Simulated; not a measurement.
# Al2SiSe6: what a guessed cell relaxes into

Aim: relax a trial structure of Al2SiSe6 and see where it ends.

Computed with an electronic-structure code (DFT PBE, scalar-relativistic, plane waves, PAW, unless a step's input says otherwise).

## (1) Starting point

The structure is cubic, space group F-43m (No. 216). Conventional cell: a = 9.928 Å, b = 9.928 Å, c = 9.928 Å, α = 90.00°, β = 90.00°, γ = 90.00°. Around Al (site symmetry -43m) lie 12 Se at 3.62 Å. Al (site symmetry -43m) is surrounded by 6 Se at 3.37 Å. Si (site symmetry -43m) is surrounded by 12 Se at 3.62 Å. Se (site symmetry 2mm) has 5 Se at 2.26 to 3.20 Å and 1 Al at 3.37 Å in its first shell of neighbours.

Structure file:

```cif
data_structure
_symmetry_space_group_name_H-M 'F-43m'
_symmetry_Int_Tables_number 216
_cell_length_a 9.9277
_cell_length_b 9.9277
_cell_length_c 9.9277
_cell_angle_alpha 90.000
_cell_angle_beta 90.000
_cell_angle_gamma 90.000
_cell_volume 978.46
loop_
_atom_site_label
_atom_site_type_symbol
_atom_site_symmetry_multiplicity
_atom_site_Wyckoff_symbol
_atom_site_fract_x
_atom_site_fract_y
_atom_site_fract_z
_atom_site_occupancy
Al1 Al 4 b 0.50000 0.00000 0.00000 1
Al2 Al 4 c 0.25000 0.25000 0.25000 1
Si1 Si 4 a 0.00000 0.00000 0.00000 1
Se1 Se 24 g 0.08899 0.25000 0.75000 1
```

The cell is invented: random cell by space group and Wyckoff sites (F-43m, No. 216). The dimensions are guesses.

## (2) Probe: one point on a coarse mesh

Input file input.yaml:

```yaml
crystal:
  lattice:
    - [0.0, 4.9638404, 4.9638404]
    - [4.9638404, 0.0, 4.9638404]
    - [4.9638404, 4.9638404, 0.0]
  atoms:
    - { symbol: Al, position: [0.5, 0.5, 0.5] }
    - { symbol: Al, position: [0.75, 0.75, 0.75] }
    - { symbol: Si, position: [0.0, 0.0, 0.0] }
    - { symbol: Se, position: [0.41100521, 0.08899479, 0.08899479] }
    - { symbol: Se, position: [0.08899479, 0.41100521, 0.41100521] }
    - { symbol: Se, position: [0.08899479, 0.41100521, 0.08899479] }
    - { symbol: Se, position: [0.41100521, 0.08899479, 0.41100521] }
    - { symbol: Se, position: [0.08899479, 0.08899479, 0.41100521] }
    - { symbol: Se, position: [0.41100521, 0.41100521, 0.08899479] }
basis:
  ecutwfc: 420
kpoints:
  mp_grid: { grid: [4, 4, 4] }
hamiltonian:
  xc: pbe
scf:
  occupations: { method: gaussian, width: 0.1 }
  lower_state_search: "off"
output:
  forces: true
  stress: true
  eigenvalues: true
```

Launch:

```sh
> dft run input.yaml --threads 1 --pin off --max-ram 2560MiB --backend cpu --events-out ev --progress --plain --runs-dir out
```

The program printed, cut to the lines that bear on the results:

```text
[...]
SCF converged after 9 iterations
Free energy (F): -34506.393939 eV
[...]
E sigma→0 (E₀):  -34506.380423 eV
Entropy (-TS):   -0.027032 eV (-3.004 meV/atom)
Fermi energy:    6.813249 eV
[...]
--- Forces (eV/Å), atoms counted from 1 ---
  atom   1  Al     0.00000000    -0.00000000     0.00000000
  atom   2  Al     0.00000000     0.00000000     0.00000000
  atom   3  Si    -0.00000000     0.00000000     0.00000000
  atom   4  Se   -12.90142083     0.00000000     0.00000000
  atom   5  Se    12.90142083     0.00000000     0.00000000
  atom   6  Se     0.00000000   -12.90142083    -0.00000000
  atom   7  Se     0.00000000    12.90142083    -0.00000000
  atom   8  Se     0.00000000    -0.00000000   -12.90142083
[...]
--- Stress (GPa, compression-positive) ---
       22.688031      -0.000000       0.000000
       -0.000000      22.688031       0.000000
        0.000000       0.000000      22.688031
  P = ⅓ Tr σ = 22.6880 GPa (226.880 kbar)
--- Band table (eV; the first three rows and the last of 8) ---
[...]
```

Wall time 8.2 s (1 thread of Intel Xeon at 2.80GHz (Skylake/Cascade Lake), shared host); peak memory 0.53 GiB.

From the probe: pressure 22.7 GPa, largest force 12.90 eV/Å, gap on this mesh none (metal). A cheap, loose relaxation comes first.

(Part 1 of 3 ends here.)
